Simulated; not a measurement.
# Lu2TeP6O17: the cost of one run

Method: DFT, PBE, plane-wave PAW, default files, scalar-relativistic.

2 further runs of the same task are left out: 1 that didn't finish, 1 set aside as unsound or not needed.

### 1 The structure to begin with

The structure is monoclinic, space group Cc (No. 9). Conventional cell: a = 13.934 Å, b = 6.669 Å, c = 9.894 Å, α = 90.00°, β = 127.25°, γ = 90.00°. Lu (site symmetry 1) has 6 O at 2.18 to 2.22 Å as nearest neighbours. P (site symmetry 1) has 4 O at 1.49 to 1.61 Å as nearest neighbours. P (site symmetry 1) has 4 O at 1.50 to 1.61 Å as nearest neighbours. Around P (site symmetry 1) lie 4 O at 1.50 to 1.60 Å. O (site symmetry 1) is surrounded by 1 P at 1.50 Å. Around O (site symmetry 1) lie 2 P at 1.61 Å. O (site symmetry 1) is surrounded by 2 P at 1.60 to 1.61 Å. O (site symmetry 1) has 2 P at 1.60 Å as nearest neighbours. Only part of the 13 independent sites is listed.

Structure file:

```xyz
26
Lattice="6.9671 -3.3347 0.0000 6.9671 3.3347 0.0000 -5.9889 0.0000 7.8752" Properties=species:S:1:pos:R:3 pbc="T T T"
Lu    6.6163    1.5391    2.8112
Lu    3.6219   -1.5391    6.7488
P     4.6694   -0.5163    0.6280
P     6.5317   -2.7783    0.1929
P     3.5373    2.7783    4.1305
P     6.7119   -0.6934    5.4378
P     1.6750    0.5163    4.5656
P     9.7064    0.6934    1.5002
O    -0.7827   -0.0921    1.4972
O    -0.5676   -1.6778    7.6741
O     0.3043    1.1907    5.0687
O    10.3006    0.5422    2.9829
O    -1.7193    0.5101    7.4980
O    -3.7772    0.0921    5.4347
O     7.8940   -2.1708    0.0589
O     4.8995    2.1708    3.9965
O     5.4721   -0.0890    1.8228
O     3.2988   -1.1907    1.1311
O     2.4269    1.6778    3.7365
O     7.2939    0.3431    4.5240
O     5.2189   -0.7885    5.4630
O     1.2751   -0.5101    3.5604
O     2.4776    0.0890    5.7603
O     7.3062   -0.5422    6.9205
O     8.2133    0.7885    1.5254
O    10.2883   -0.3431    0.5864
```

The earlier run gave: gap on the mesh 5.67 eV, largest force 0.015 eV/Å, pressure 2.5 GPa.

The printed gradients, by site:

| site | atoms | first shell | V_zz (10²¹ V/m²) | η | C_Q (MHz) |
| --- | --- | --- | --- | --- | --- |
| Lu | 1, 2 | 6 O at 2.18–2.22 Å | -6.76 | 0.72 | -571 (¹⁷⁵Lu) |
| P3 | 3, 7 | 4 O at 1.49–1.61 Å | -6.54 | 0.72 | – |
| P4 | 4, 5 | 4 O at 1.50–1.61 Å | -6.59 | 0.59 | – |
| P6 | 6, 8 | 4 O at 1.50–1.60 Å | -6.36 | 0.56 | – |
| O9 | 9, 14 | 1 P at 1.50 Å, 1 Lu at 2.19 Å, angle 144° | 9.25 | 0.27 | -5.72 (¹⁷O) |
| O10 | 10, 19 | 2 P at 1.61 Å, angle 133° | 13.85 | 0.42 | -8.57 (¹⁷O) |
| O11 | 11, 18 | 2 P at 1.60–1.61 Å, angle 139° | 14.12 | 0.37 | -8.73 (¹⁷O) |
| O12 | 12, 24 | 2 P at 1.60 Å, angle 141° | 14.55 | 0.38 | -9.00 (¹⁷O) |
| O13 | 13, 22 | 1 P at 1.49 Å, 1 Lu at 2.20 Å, angle 146° | 9.25 | 0.19 | -5.72 (¹⁷O) |
| O15 | 15, 16 | 1 P at 1.50 Å, 1 Lu at 2.18 Å, angle 152° | 9.16 | 0.01 | -5.66 (¹⁷O) |
| O17 | 17, 23 | 1 P at 1.50 Å, 1 Lu at 2.22 Å, angle 147° | 9.25 | 0.08 | -5.72 (¹⁷O) |
| O20 | 20, 26 | 1 P at 1.50 Å, 1 Lu at 2.20 Å, angle 137° | 8.78 | 0.10 | -5.43 (¹⁷O) |
| O21 | 21, 25 | 1 P at 1.50 Å, 1 Lu at 2.18 Å, angle 140° | 8.97 | 0.15 | -5.55 (¹⁷O) |

V_zz is the principal component of the electric field gradient with the largest magnitude, η = (V_xx − V_yy)/V_zz and C_Q = eQV_zz/h. Quadrupole moments are those of Pyykkö's year-2017 table. A dash under C_Q marks elements without a common quadrupolar isotope.

### 2 Atom 15 (O) replaced by Te, ions relaxed

Input file input.yaml:

```yaml
crystal:
  lattice:
    - [6.9671066402, -3.3346705, 0.0]
    - [6.9671066402, 3.3346705, 0.0]
    - [-5.9889174877, 0.0, 7.8751620752]
  atoms:
    - { symbol: Lu, position: [0.3974841891, 0.8590198056, 0.356969201] }
    - { symbol: Lu, position: [0.8590198056, 0.3974841891, 0.856969201] }
    - { symbol: P, position: [0.4468006892, 0.291960169, 0.0797498043] }
    - { symbol: P, position: [0.8958671153, 0.0627031978, 0.0244976874] }
    - { symbol: P, position: [0.0627031978, 0.8958671153, 0.5244976874] }
    - { symbol: P, position: [0.8824264613, 0.6744985992, 0.6904954872] }
    - { symbol: P, position: [0.291960169, 0.4468006892, 0.5797498043] }
    - { symbol: P, position: [0.6744985992, 0.8824264613, 0.1904954872] }
    - { symbol: O, position: [0.0393421697, 0.0117328286, 0.1901105446] }
    - { symbol: O, position: [0.6296645006, 0.1265255082, 0.9744720257] }
    - { symbol: O, position: [0.1199330723, 0.4770099108, 0.6436285586] }
    - { symbol: O, position: [0.8207366532, 0.9833243948, 0.3787779269] }
    - { symbol: O, position: [0.2093437042, 0.3623045287, 0.9521010498] }
    - { symbol: O, position: [0.0117328286, 0.0393421697, 0.6901105446] }
    - { symbol: Te, position: [0.895215206, 0.2442483417, 0.0074822674] }
    - { symbol: O, position: [0.2442483417, 0.895215206, 0.5074822674] }
    - { symbol: O, position: [0.505533693, 0.4788452828, 0.2314578751] }
    - { symbol: O, position: [0.4770099108, 0.1199330723, 0.1436285586] }
    - { symbol: O, position: [0.1265255082, 0.6296645006, 0.4744720257] }
    - { symbol: O, position: [0.7189064824, 0.8217976173, 0.5744581027] }
    - { symbol: O, position: [0.790918687, 0.5544572221, 0.6937004795] }
    - { symbol: O, position: [0.3623045287, 0.2093437042, 0.4521010498] }
    - { symbol: O, position: [0.4788452828, 0.505533693, 0.7314578751] }
    - { symbol: O, position: [0.9833243948, 0.8207366532, 0.8787779269] }
    - { symbol: O, position: [0.5544572221, 0.790918687, 0.1937004795] }
    - { symbol: O, position: [0.8217976173, 0.7189064824, 0.0744581027] }
kpoints:
  mp_grid: { grid: [4, 4, 3] }
scf:
  occupations: { method: fermi_dirac, width: 0.02 }
hamiltonian:
  xc: pbe
  pseudopotentials: { kind: paw }
output:
  forces: true
  stress: true
  populations: true
  efg:
    quadrupole_moments_barn: { Lu: 3.49, O: -0.02558 }
    contact_densities: true
relax:
  f_tol: 0.02
  max_steps: 60
```

Run with:

```sh
$ dft run input.yaml --threads 4 --pin off --max-ram 8192MiB --backend cpu --events-out ev --progress --plain --runs-dir out
```

What time and memory should one allow on 4 threads of an x86-64 CPU, shared host?

About 5.6 min, with a peak of 2.2 GiB.
